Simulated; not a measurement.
# Sb2As: a trial structure relaxed, part 2 of 2

Aim: relax Sb2As from this start, random cell with space group P4_2/mcm (No. 132), and see where it ends.

DFT PBE, scalar-relativistic, plane waves, PAW. Earlier steps stand in the parts before.

### 3 Full relaxation

input.yaml

```yaml
crystal:
  lattice:
    - [6.2237915808, 0.0, 0.0]
    - [0.0, 6.2237915808, 0.0]
    - [0.0, 0.0, 4.872372568]
  atoms:
    - { symbol: Sb, position: [0.6701058186, 0.3298941814, 0.0] }
    - { symbol: Sb, position: [0.3298941814, 0.6701058186, 0.0] }
    - { symbol: Sb, position: [0.3298941814, 0.3298941814, 0.5] }
    - { symbol: Sb, position: [0.6701058186, 0.6701058186, 0.5] }
    - { symbol: As, position: [0.0, 0.0, 0.0] }
    - { symbol: As, position: [0.0, 0.0, 0.5] }
basis:
  ecutwfc: 420
kpoints:
  mp_grid: { grid: [6, 6, 8] }
hamiltonian:
  xc: pbe
scf:
  occupations: { method: gaussian, width: 0.1 }
output:
  forces: true
  stress: true
  eigenvalues: true
relax:
  adjacent_minimum: "off"
  f_tol: 0.01
  max_steps: 80
  cell: { stress_tol: 0.05 }
```

Command:

```
dft run input.yaml --threads 1 --pin off --max-ram 2560MiB --backend cpu --events-out ev --progress --plain --runs-dir out
```

Output:

```text
Warning: RAYON_NUM_THREADS=1 ignored (pool sized by the plan → 1); use --threads N
Engine: dft, aarch64-unknown-linux-gnu
Pseudopotentials: kind: paw
Pseudopotential: Sb, paw, valence charge 15, recommended cutoff 420 eV (normal), Sb.paw
Pseudopotential: As, paw, valence charge 15, recommended cutoff 420 eV (normal), As.paw
Functional definition: PBE
  parameter kappa = 0.804
  parameter beta = 0.06672455060314922
  exchange = pbe_x(kappa = kappa, mu = beta*pi^2/3)
  correlation = pbe_c(beta = beta)
Crystal: 6 atoms, lattice volume = 188.734 Å³
Basis set: ecut = 420 eV, 3701 PW (Γ), exchange–correlation on 90×90×72 points (8 copies of the dense FFT grid, shifted against one another)
Bands: 54, of which v1, the nominal top of the filled ones, is band 45 counted from 1 (44 counted from 0)
Symmetry: 16 space group operations
Space group: P42/mcm (ITA 132), of the structure as read, at distance tolerance 5.7e-5 Å
k-points: 50 of 288
Non-local potential: Sb, projectors of the file, l = 0: 2, l = 1: 2, l = 2: 2, l = 3: 2
Non-local potential: As, projectors of the file, l = 0: 2, l = 1: 2, l = 2: 3, l = 3: 1
PAW form: soft (Blöchl's): semilocal exchange-correlation on the pseudo side does not see the compensation charge
PAW one-centre angular grid: Sb, 590 points (default); XC on 64 Gauss nodes
PAW one-centre angular grid: As, 590 points (default); XC on 64 Gauss nodes
Initial density: superposition of atomic densities (neutral atoms: chi_scale 0, normalization atom), corrected by the library's trained network
Initial wavefunctions: pseudopotential atomic-orbital guess
Functional: x = pbe(κ = 0.804, μ = 0.2195149727645171), c = pbe(β = 0.06672455060314922)
SCF iter   1: F=—  HF=-35647.493825 eV  |F-HF|=—  |Δ(HF+E_count)|=         —  Δρ=3.05e-3  dr2=5.03e-2  ethr=1.77e-3  ⟨swp⟩=7.1  Hψ=10423  notcnv=0
preconditioner: auto → LDOS  [metal: Δε(μ)=0.002 eV  Ē_g=7.732 eV  σ=0.100 eV  W_gap=0.01  n_scr=46 (ndim 8)  ℏωp=14.8 eV  f_vac=0.029  D(μ)=4.35/eV (n_scr^D=30)  β→1.0]
SCF iter   2: F=—  HF=-35647.485902 eV  |F-HF|=—  |Δ(HF+E_count)|=   7.92e-3  Δρ=9.25e-4  dr2=3.51e-3  ethr=5.59e-5  ⟨swp⟩=2.3  Hψ=3921  notcnv=0
SCF iter   3: F=—  HF=-35647.485703 eV  |F-HF|=—  |Δ(HF+E_count)|=   2.00e-4  Δρ=7.13e-4  dr2=1.19e-3  ethr=3.90e-6  ⟨swp⟩=2.1  Hψ=4847  notcnv=0
SCF iter   4: F=—  HF=-35647.485244 eV  |F-HF|=—  |Δ(HF+E_count)|=   4.59e-4  Δρ=1.03e-4  dr2=4.74e-5  ethr=1.32e-6  ⟨swp⟩=2.1  Hψ=4681  notcnv=0
SCF iter   5: F=—  HF=-35647.485253 eV  |F-HF|=—  |Δ(HF+E_count)|=   9.20e-6  Δρ=1.73e-5  dr2=4.81e-7  ethr=5.26e-8  ⟨swp⟩=2.0  Hψ=4352  notcnv=0
SCF iter   6: F=-35647.485253 eV  HF=-35647.485253 eV  |F-HF|=6.60e-8  |Δ(HF+E_count)|=   3.62e-7  Δρ=6.45e-6  dr2=7.21e-8  ethr=1.11e-10  ⟨swp⟩=10.1  Hψ=12076  notcnv=0
SCF 1 converged in 6 iterations: F = -35647.485253 eV  dr2 = 7.21e-8
relax step   1: F+E_penalty+E_count = -35647.48525349 eV  Δ(F+E_penalty+E_count) = +0.000e0 eV  max|allowed force component| = 8.163e-2 eV/Å  Δτ_max = 0.0000 Å  P = +0.035 GPa  Ω = 188.734 Å³  (6 SCF iters, dr2 threshold 1.00e-7 eV, accepted)
Crystal: 6 atoms, lattice volume = 187.453 Å³
Basis set: ecut = 420 eV, 3677 PW (Γ), exchange–correlation on 90×90×72 points (8 copies of the dense FFT grid, shifted against one another)
Initial density: handed on by an earlier stage of this run
Initial wavefunctions: those handed on with the density
iter 1 solved again at ethr=1.52e-6 eV; its pass at ethr=3.10e-3 eV (dr2=1.37e-3 eV) is discarded
SCF iter   1: F=—  HF=-35647.500785 eV  |F-HF|=—  |Δ(HF+E_count)|=         —  Δρ=7.79e-4  dr2=1.51e-3  ethr=1.52e-6  ⟨swp⟩=2.3  Hψ=14085  notcnv=0
preconditioner: auto → LDOS  [metal: Δε(μ)=0.006 eV  Ē_g=7.752 eV  σ=0.100 eV  W_gap=0.04  n_scr=46 (ndim 8)  ℏωp=14.9 eV  f_vac=0.014  D(μ)=4.36/eV (n_scr^D=30)  β→1.0]
SCF iter   2: F=—  HF=-35647.500463 eV  |F-HF|=—  |Δ(HF+E_count)|=   3.22e-4  Δρ=2.24e-4  dr2=1.11e-4  ethr=1.52e-6  ⟨swp⟩=2.0  Hψ=3458  notcnv=0
SCF iter   3: F=—  HF=-35647.500468 eV  |F-HF|=—  |Δ(HF+E_count)|=   4.92e-6  Δρ=7.73e-5  dr2=2.15e-5  ethr=1.24e-7  ⟨swp⟩=2.1  Hψ=4856  notcnv=0
SCF iter   4: F=—  HF=-35647.500463 eV  |F-HF|=—  |Δ(HF+E_count)|=   4.60e-6  Δρ=3.58e-5  dr2=2.60e-6  ethr=2.39e-8  ⟨swp⟩=2.0  Hψ=4961  notcnv=0
SCF iter   5: F=-35647.500463 eV  HF=-35647.500463 eV  |F-HF|=9.35e-8  |Δ(HF+E_count)|=   8.26e-7  Δρ=1.04e-5  dr2=2.19e-7  ethr=6.67e-10  ⟨swp⟩=6.5  Hψ=11409  notcnv=0
SCF 2 converged in 5 iterations: F = -35647.500463 eV  dr2 = 2.19e-7
relax step   2: F+E_penalty+E_count = -35647.50046252 eV  Δ(F+E_penalty+E_count) = -1.521e-2 eV  max|allowed force component| = 2.114e-2 eV/Å  Δτ_max = 0.0148 Å  P = -0.137 GPa  Ω = 187.453 Å³  energy of the carried Pulay correction = +2.141e-4 eV  (5 SCF iters, dr2 threshold 6.00e-7 eV, accepted)
Crystal: 6 atoms, lattice volume = 185.202 Å³
Basis set: ecut = 420 eV, 3621 PW (Γ), exchange–correlation on 90×90×72 points (8 copies of the dense FFT grid, shifted against one another)
iter 1 solved again at ethr=3.93e-7 eV; its pass at ethr=3.10e-3 eV (dr2=3.54e-4 eV) is discarded
SCF iter   1: F=—  HF=-35647.502446 eV  |F-HF|=—  |Δ(HF+E_count)|=         —  Δρ=4.76e-4  dr2=4.46e-4  ethr=3.93e-7  ⟨swp⟩=2.6  Hψ=14476  notcnv=0
preconditioner: auto → Kerker (q_TF=auto, 2.419 Å⁻¹)  [metal: Δε(μ)=0.031 eV  Ē_g=7.798 eV  σ=0.100 eV  W_gap=0.17  n_scr=46 (ndim 8)  ℏωp=14.9 eV  f_vac=0.008  D(μ)=4.20/eV (n_scr^D=26)]
SCF iter   2: F=—  HF=-35647.502396 eV  |F-HF|=—  |Δ(HF+E_count)|=   4.95e-5  Δρ=2.95e-4  dr2=1.62e-4  ethr=3.93e-7  ⟨swp⟩=1.0  Hψ=2700  notcnv=0
SCF iter   3: F=—  HF=-35647.502382 eV  |F-HF|=—  |Δ(HF+E_count)|=   1.38e-5  Δρ=3.80e-5  dr2=3.21e-6  ethr=1.80e-7  ⟨swp⟩=2.0  Hψ=3367  notcnv=0
SCF iter   4: F=—  HF=-35647.502382 eV  |F-HF|=—  |Δ(HF+E_count)|=   4.35e-7  Δρ=2.08e-5  dr2=1.22e-6  ethr=3.56e-9  ⟨swp⟩=2.0  Hψ=4961  notcnv=0
SCF iter   5: F=—  HF=-35647.502382 eV  |F-HF|=—  |Δ(HF+E_count)|=   2.96e-7  Δρ=7.86e-6  dr2=2.17e-7  ethr=1.36e-9  ⟨swp⟩=2.0  Hψ=4943  notcnv=0
SCF iter   6: F=-35647.502382 eV  HF=-35647.502382 eV  |F-HF|=1.94e-9  |Δ(HF+E_count)|=   9.19e-8  Δρ=2.27e-6  dr2=2.40e-8  ethr=1.97e-10  ⟨swp⟩=4.8  Hψ=8725  notcnv=0
SCF 3 converged in 6 iterations: F = -35647.502382 eV  dr2 = 2.40e-8
relax step   3: F+E_penalty+E_count = -35647.50238243 eV  Δ(F+E_penalty+E_count) = -1.920e-3 eV  max|allowed force component| = 4.096e-3 eV/Å  Δτ_max = 0.0095 Å  P = +0.161 GPa  Ω = 185.202 Å³  energy of the carried Pulay correction = +5.938e-4 eV  (6 SCF iters, dr2 threshold 1.78e-7 eV, accepted)
Crystal: 6 atoms, lattice volume = 186.139 Å³
Basis set: ecut = 420 eV, 3637 PW (Γ), exchange–correlation on 90×90×72 points (8 copies of the dense FFT grid, shifted against one another)
iter 1 solved again at ethr=1.33e-7 eV; its pass at ethr=3.10e-3 eV (dr2=1.19e-4 eV) is discarded
SCF iter   1: F=—  HF=-35647.502689 eV  |F-HF|=—  |Δ(HF+E_count)|=         —  Δρ=1.29e-4  dr2=3.36e-5  ethr=1.33e-7  ⟨swp⟩=3.0  Hψ=12639  notcnv=0
preconditioner: auto → Kerker (q_TF=auto, 2.417 Å⁻¹)  [metal: Δε(μ)=0.036 eV  Ē_g=7.778 eV  σ=0.100 eV  W_gap=0.20  n_scr=46 (ndim 8)  ℏωp=14.9 eV  f_vac=0.009  D(μ)=4.30/eV (n_scr^D=30)]
SCF iter   2: F=—  HF=-35647.502695 eV  |F-HF|=—  |Δ(HF+E_count)|=   5.93e-6  Δρ=8.06e-5  dr2=1.17e-5  ethr=3.73e-8  ⟨swp⟩=1.0  Hψ=2700  notcnv=0
SCF iter   3: F=—  HF=-35647.502695 eV  |F-HF|=—  |Δ(HF+E_count)|=   2.57e-8  Δρ=1.51e-5  dr2=5.37e-7  ethr=1.30e-8  ⟨swp⟩=2.2  Hψ=4718  notcnv=0
SCF iter   4: F=—  HF=-35647.502695 eV  |F-HF|=—  |Δ(HF+E_count)|=   1.90e-7  Δρ=7.26e-6  dr2=1.50e-7  ethr=7.80e-11  ⟨swp⟩=7.1  Hψ=12160  notcnv=0
SCF iter   5: F=-35647.502695 eV  HF=-35647.502695 eV  |F-HF|=5.75e-10  |Δ(HF+E_count)|=   5.50e-8  Δρ=2.05e-6  dr2=1.66e-8  ethr=7.80e-11  ⟨swp⟩=4.4  Hψ=8298  notcnv=0
SCF 4 converged in 5 iterations: F = -35647.502695 eV  dr2 = 1.66e-8
relax step   4: F+E_penalty+E_count = -35647.50269505 eV  Δ(F+E_penalty+E_count) = -3.126e-4 eV  max|allowed force component| = 3.998e-4 eV/Å  Δτ_max = 0.0027 Å  P = -0.014 GPa  Ω = 186.139 Å³  energy of the carried Pulay correction = +4.352e-4 eV  (5 SCF iters, dr2 threshold 7.02e-8 eV, accepted)
Initial wavefunctions: pseudopotential atomic-orbital guess (no wavefunctions were taken with the density)
iter 1 solved again at ethr=1.99e-7 eV; its pass at ethr=3.10e-3 eV (dr2=1.79e-4 eV) is discarded
SCF iter   1: F=—  HF=-35647.502246 eV  |F-HF|=—  |Δ(HF+E_count)|=         —  Δρ=1.60e-5  dr2=7.44e-8  ethr=1.99e-7  ⟨swp⟩=3.2  Hψ=16372  notcnv=0
eigensolver tolerance schedule: the retry pair's looser diagonalisation over-reported the residual by 2409.64 of it (diagonalisation noise at 0.18 of the residual, at the tolerance the schedule requests for it); recorded, not acted on — ethr = c·dr2/N_el stays at c = 1.0e-1
SCF iter   2: F=—  HF=-35647.502252 eV  |F-HF|=—  |Δ(HF+E_count)|=   6.06e-6  Δρ=9.15e-6  dr2=3.68e-8  ethr=8.26e-11  ⟨swp⟩=3.0  Hψ=5482  notcnv=0
SCF iter   3: F=—  HF=-35647.502252 eV  |F-HF|=—  |Δ(HF+E_count)|=   1.80e-7  Δρ=2.94e-6  dr2=7.55e-9  ethr=4.09e-11  ⟨swp⟩=2.0  Hψ=3445  notcnv=0
SCF iter   4: F=—  HF=-35647.502252 eV  |F-HF|=—  |Δ(HF+E_count)|=   1.65e-8  Δρ=6.84e-7  dr2=1.69e-9  ethr=8.39e-12  ⟨swp⟩=2.1  Hψ=4946  notcnv=0
SCF iter   5: F=—  HF=-35647.502252 eV  |F-HF|=—  |Δ(HF+E_count)|=  5.97e-10  Δρ=3.32e-7  dr2=2.15e-10  ethr=1.88e-12  ⟨swp⟩=3.0  Hψ=5049  notcnv=0
SCF iter   6: F=-35647.502252 eV  HF=-35647.502252 eV  |F-HF|=1.46e-11  |Δ(HF+E_count)|=    0.00e0  Δρ=1.42e-7  dr2=5.60e-11  ethr=1.00e-12  ⟨swp⟩=4.8  Hψ=9410  notcnv=0
SCF 5 converged in 6 iterations: F = -35647.502252 eV  dr2 = 5.60e-11
relax step   5: F+E_penalty+E_count = -35647.50225248 eV  Δ(F+E_penalty+E_count) = +4.426e-4 eV  max|allowed force component| = 4.185e-4 eV/Å  Δτ_max = 0.0000 Å  P = -0.013 GPa  Ω = 186.139 Å³  stress off target by 2.00e-2 GPa  SCF on the basis re-selected at this cell (its energy is not comparable with the rows above)  (6 SCF iters)
basis re-selected at this cell: Δ(F+E_penalty+E_count) = +4.426e-4 eV, ΔP = +0.000 GPa vs the last step (what re-selecting the basis moved, of the pressure what is left beyond the Pulay correction that the steps carried, after the strain that the cell walked since its last selection, with what the two solves' SCF thresholds leave and, on support functions, any second-order correction that the steps lacked; it is no measure of the basis error at this ecutwfc). This SCF's stress stands 2.00e-2 GPa from its target on what of the cell is left free (relax.cell.stress_tol is 5.00e-2 GPa) and its largest allowed force component is 4.19e-4 eV/Å (relax.f_tol is 1.00e-2 eV/Å): within both
SCF converged after 6 iterations
Free energy (F): -35647.502252 eV
Harris-Foulkes:  -35647.502252 eV  (|F-HF|=1.46e-11)
Internal energy: -35647.480767 eV  (E = F + TS)
E sigma→0 (E₀):  -35647.491510 eV
Entropy (-TS):   -0.021486 eV (-3.581 meV/atom)
Fermi energy:    8.038856 eV
--- Per-component energies (eV) ---
  E_band       = -1306.291007
  E_kinetic    = 1027.825704
  E_local      = -11014.194740  (includes V_loc(G=0)·N_el)
  E_nonlocal   = 104.654855
  E_hartree    = 5310.533823
  E_xc         = -709.415634
  E_vxc        = -539.426403  (∫ρ·V_xc dr)
  E_paw        = -21967.436929  (= ΣΔE_a)
  E_vpaw       = -1506.218190  (= ΣTr[D̂ρ^β])
  E_aug_tail   = 0.000008  (compensation charges beyond the density's cutoff)
  E_ewald      = -8399.447854
  E_smearing   = -0.021486  (= −TS)
  E_closure    = 0.000000  (closes the sum)
  Σ components = -35647.502252   (vs F -35647.502252, Δ=0.00e0)
--- Forces (eV/Å), atoms counted from 1 ---
  atom   1  Sb     0.00041853    -0.00041853     0.00000000
  atom   2  Sb    -0.00041853     0.00041853     0.00000000
  atom   3  Sb    -0.00041853    -0.00041853     0.00000000
  atom   4  Sb     0.00041853     0.00041853     0.00000000
  atom   5  As     0.00000000     0.00000000     0.00000000
  atom   6  As     0.00000000     0.00000000     0.00000000
  max |Σ_I F_I| component: 1.17e-17 eV/Å
--- Stress (GPa, compression-positive) ---
       -0.009793       0.000000       0.000000
        0.000000      -0.009793       0.000000
        0.000000       0.000000      -0.019951
  P = ⅓ Tr σ = -0.0132 GPa (-0.132 kbar)
--- Band table (eV; the first three rows and the last of 50) ---
  k-point 0: bands = ["-27.7820", "-27.6818", "-27.6818", "-27.6308", "-27.5972", "-27.5891", "-27.5803", "-27.5687", "-27.5687", "-27.5107", "-21.0848", "-21.0749", "-21.0734", "-21.0233", "-21.0219", "-21.0219", "-21.0202", "-21.0202", "-20.9887", "-20.9800", "-20.9756", "-20.9652", "-20.9651", "-20.9651", "-20.9597", "-20.9597", "-20.9478", "-20.9413", "-20.9413", "-20.9332", "-5.0579", "-3.0134", "-0.4741", "-0.4741", "-0.4456", "1.6113", "2.5999", "4.7697", "4.8763", "4.8763", "5.3551", "5.6358", "6.9002", "7.9021", "7.9021", "8.0136", "8.0136", "9.1411", "9.1411", "9.9610", "11.3131", "13.2913", "13.7661", "13.8861"]
  k-point 1: bands = ["-27.7740", "-27.6799", "-27.6799", "-27.6328", "-27.5969", "-27.5894", "-27.5800", "-27.5707", "-27.5707", "-27.5172", "-21.0835", "-21.0746", "-21.0719", "-21.0212", "-21.0212", "-21.0208", "-21.0194", "-21.0194", "-20.9985", "-20.9750", "-20.9738", "-20.9665", "-20.9665", "-20.9665", "-20.9604", "-20.9604", "-20.9476", "-20.9407", "-20.9407", "-20.9347", "-4.9657", "-2.9181", "-0.9330", "-0.4392", "-0.4392", "1.0740", "3.3267", "4.9655", "4.9655", "5.1431", "5.4540", "5.6689", "6.8130", "6.8130", "7.1676", "8.6246", "8.6246", "9.4439", "9.4439", "9.5236", "10.7916", "12.9212", "13.8319", "14.0400"]
  k-point 2: bands = ["-27.7514", "-27.6750", "-27.6750", "-27.6399", "-27.5960", "-27.5903", "-27.5787", "-27.5757", "-27.5757", "-27.5340", "-21.0801", "-21.0741", "-21.0672", "-21.0196", "-21.0196", "-21.0171", "-21.0171", "-21.0140", "-21.0135", "-20.9731", "-20.9709", "-20.9700", "-20.9700", "-20.9685", "-20.9621", "-20.9621", "-20.9472", "-20.9393", "-20.9393", "-20.9383", "-4.6894", "-2.6339", "-1.8657", "-0.3504", "-0.3504", "0.1759", "4.4597", "5.2247", "5.2247", "5.7415", "5.7487", "5.8849", "5.8849", "6.0626", "7.8708", "7.9815", "7.9815", "8.6360", "9.9591", "10.6854", "10.6854", "12.2422", "14.1726", "14.1726"]
  k-point 49: bands = ["-27.6841", "-27.6841", "-27.6670", "-27.6670", "-27.5931", "-27.5931", "-27.5838", "-27.5838", "-27.5680", "-27.5680", "-21.0740", "-21.0740", "-21.0463", "-21.0463", "-21.0178", "-21.0178", "-21.0137", "-21.0137", "-20.9908", "-20.9908", "-20.9742", "-20.9742", "-20.9669", "-20.9669", "-20.9656", "-20.9656", "-20.9438", "-20.9438", "-20.9382", "-20.9382", "-3.4246", "-3.4246", "-1.6530", "-1.6530", "-0.4693", "-0.4693", "3.9340", "3.9340", "5.8837", "5.8837", "6.2144", "6.2144", "7.8728", "7.8728", "8.7330", "8.7330", "8.9438", "8.9438", "10.0459", "10.0459", "11.0190", "11.0190", "13.6375", "13.6375"]
--- Relaxed structure (4 steps of the walk, 4 accepted, 1 SCFs on fresh bases) ---
  F+E_penalty+E_count = -35647.50225248 eV   max|allowed force component| = 4.185e-4 eV/Å   (the final SCF, on the basis selected at the relaxed cell)
  cell:  # Å, volume = 186.1389 Å³
    - [6.1526602310107545, 0.0, 0.0]
    - [6.269023879861296e-34, 6.1526602310107545, 0.0]
    - [0.0, 0.0, 4.917124443954515]
  atoms:
    - { symbol: Sb, position: [0.6725616580667507, 0.32743834193324955, 0.0] }
    - { symbol: Sb, position: [0.32743834193324955, 0.6725616580667507, 0.0] }
    - { symbol: Sb, position: [0.32743834193324955, 0.32743834193324955, 0.5] }
    - { symbol: Sb, position: [0.6725616580667507, 0.6725616580667507, 0.5] }
    - { symbol: As, position: [-3.484056811382302e-20, 1.1613522704607561e-20, 0.0] }
    - { symbol: As, position: [-3.4840568113822777e-20, 1.1613522704607739e-20, 0.5] }
```

Wall time 3.2 min (1 thread of Arm Neoverse V1, shared host); peak memory 0.66 GiB.

Relaxation path:

| step | E - E(step 1) (eV/cell) | largest force component (eV/Å) | pressure (GPa) | volume (Å³) |
| --- | --- | --- | --- | --- |
| 1 | 0.0000 | 0.0816 | 0.04 | 188.73 |
| 2 | -0.0152 | 0.0211 | -0.14 | 187.45 |
| 3 | -0.0171 | 0.0041 | 0.16 | 185.20 |
| 4 | -0.0174 | 0.0004 | -0.01 | 186.14 |
| 5 | -0.0170 | 0.0004 | -0.01 | 186.14 |

Step 1 is the start. Step 5 repeats the geometry before it on a plane-wave basis chosen anew for that cell, so its energy need not be comparable with the rows above.

|  | before | after | change |
| --- | --- | --- | --- |
| a (Å) | 6.224 | 6.153 | -1.1 % |
| b (Å) | 6.224 | 6.153 | -1.1 % |
| c (Å) | 4.872 | 4.917 | +0.9 % |
| volume (Å³/atom) | 31.46 | 31.02 | -1.4 % |
| shortest distance (Å) | 2.436 | 2.459 | +0.9 % |
| space group (0.01 Å) | P4_2/mcm | P4_2/mcm | same |

The run keeps the 16 symmetry operations of the start, so it could not have lowered the symmetry.

### 4 Changing settings: mp_grid.grid [8, 8, 10], mixing.algorithm anderson, mixing.beta 0.7, mixing.ndim 2

input.yaml

```yaml
crystal:
  lattice:
    - [6.152660231, 0.0, 0.0]
    - [0.0, 6.152660231, 0.0]
    - [0.0, 0.0, 4.917124444]
  atoms:
    - { symbol: Sb, position: [0.6725616581, 0.3274383419, 0.0] }
    - { symbol: Sb, position: [0.3274383419, 0.6725616581, 0.0] }
    - { symbol: Sb, position: [0.3274383419, 0.3274383419, 0.5] }
    - { symbol: Sb, position: [0.6725616581, 0.6725616581, 0.5] }
    - { symbol: As, position: [0.0, 0.0, 0.0] }
    - { symbol: As, position: [0.0, 0.0, 0.5] }
basis:
  ecutwfc: 420
kpoints:
  mp_grid: { grid: [8, 8, 10] }
hamiltonian:
  xc: pbe
scf:
  occupations: { method: gaussian, width: 0.1 }
  mixing: { algorithm: anderson, beta: 0.7, ndim: 2 }
output:
  forces: true
  eigenvalues: true
  stress: true
```

Command:

```
dft run input.yaml --threads 1 --pin off --max-ram 2560MiB --backend cpu --events-out ev --progress --plain --runs-dir out
```

Output, shortened:

```text
Warning: RAYON_NUM_THREADS=1 ignored (pool sized by the plan → 1); use --threads N
[...]
[... 4 set-up lines as earlier in the session ...]
[...]
Crystal: 6 atoms, lattice volume = 186.139 Å³
Basis set: ecut = 420 eV, 3637 PW (Γ), exchange–correlation on 90×90×72 points (8 copies of the dense FFT grid, shifted against one another)
Bands: 54, of which v1, the nominal top of the filled ones, is band 45 counted from 1 (44 counted from 0)
[... 2 set-up lines as earlier in the session ...]
k-points: 90 of 640
[...]
SCF iter   1: F=—  HF=-35647.491343 eV  |F-HF|=—  |Δ(HF+E_count)|=         —  Δρ=2.89e-3  dr2=4.25e-2  ethr=1.77e-3  ⟨swp⟩=7.3  Hψ=18954  notcnv=0
[...]
SCF converged after 8 iterations
Stability not checked: this state was not tested for a lower state beside it, because the mixer in use, unlike msr1, does not test its closes by its own steps (another_mixer; see scf.mixing.algorithm and scf.lower_state_search)
Free energy (F): -35647.484092 eV
[...]
E sigma→0 (E₀):  -35647.473723 eV
Entropy (-TS):   -0.020738 eV (-3.456 meV/atom)
Fermi energy:    8.068490 eV
[...]
--- Forces (eV/Å), atoms counted from 1 ---
  atom   1  Sb    -0.01341624     0.01341624     0.00000000
  atom   2  Sb     0.01341624    -0.01341624    -0.00000000
  atom   3  Sb     0.01341624     0.01341624     0.00000000
  atom   4  Sb    -0.01341624    -0.01341624    -0.00000000
  atom   5  As    -0.00000000     0.00000000     0.00000000
  atom   6  As     0.00000000     0.00000000     0.00000000
[...]
--- Stress (GPa, compression-positive) ---
        0.134685       0.000000       0.000000
        0.000000       0.134685      -0.000000
       -0.000000      -0.000000      -0.011410
  P = ⅓ Tr σ = 0.0860 GPa (0.860 kbar)
--- Band table (eV; the first three rows and the last of 90) ---
[...]
```

It took 62 s on 1 thread of Arm Neoverse V1, shared host; peak memory 0.81 GiB.

| run | ending | energy change | pressure (GPa) | gap (eV) | force (eV/Å) | cycles | time |
| --- | --- | --- | --- | --- | --- | --- | --- |
| step 3 | converged | 0 | 0.0 | 0.00 | 0.00 | - | 3.2 min |
| variant | converged | +3.0 meV/atom | 0.1 | 0.00 | 0.02 | 8 | 62 s |

Changing the k-point mesh and mixing moves the energy by +3.0 meV/atom. Sampling errors of the energy have no fixed sign. Of the settings changed, the mesh is the one that moves energies this far.

### 5 Results

The summary covers parts 1 to 2. Changes of volume or cell count from the first structure of part 1.

Formation energies count from the elements, computed with the same settings in runs not shown here.

```
                          quantity                                                                      value
                              cell  a = 6.153 Å, b = 6.153 Å, c = 4.917 Å, α = 90.00°, β = 90.00°, γ = 90.00°
                       space group                                                         P4_2/mcm (No. 132)
                            volume                                                              31.02 Å³/atom
                   gap on the mesh                                                               none (metal)
formation energy from the elements                                                             +0.455 eV/atom
```

**Reading.** The space group stayed P4_2/mcm, and from the first guess the volume went from 28.72 to 31.02 Å³/atom. The formation energy of +0.46 eV/atom is positive, so the elements lie lower than this structure; another structure of the compound can lie lower. The runs treat Sb without spin-orbit coupling.
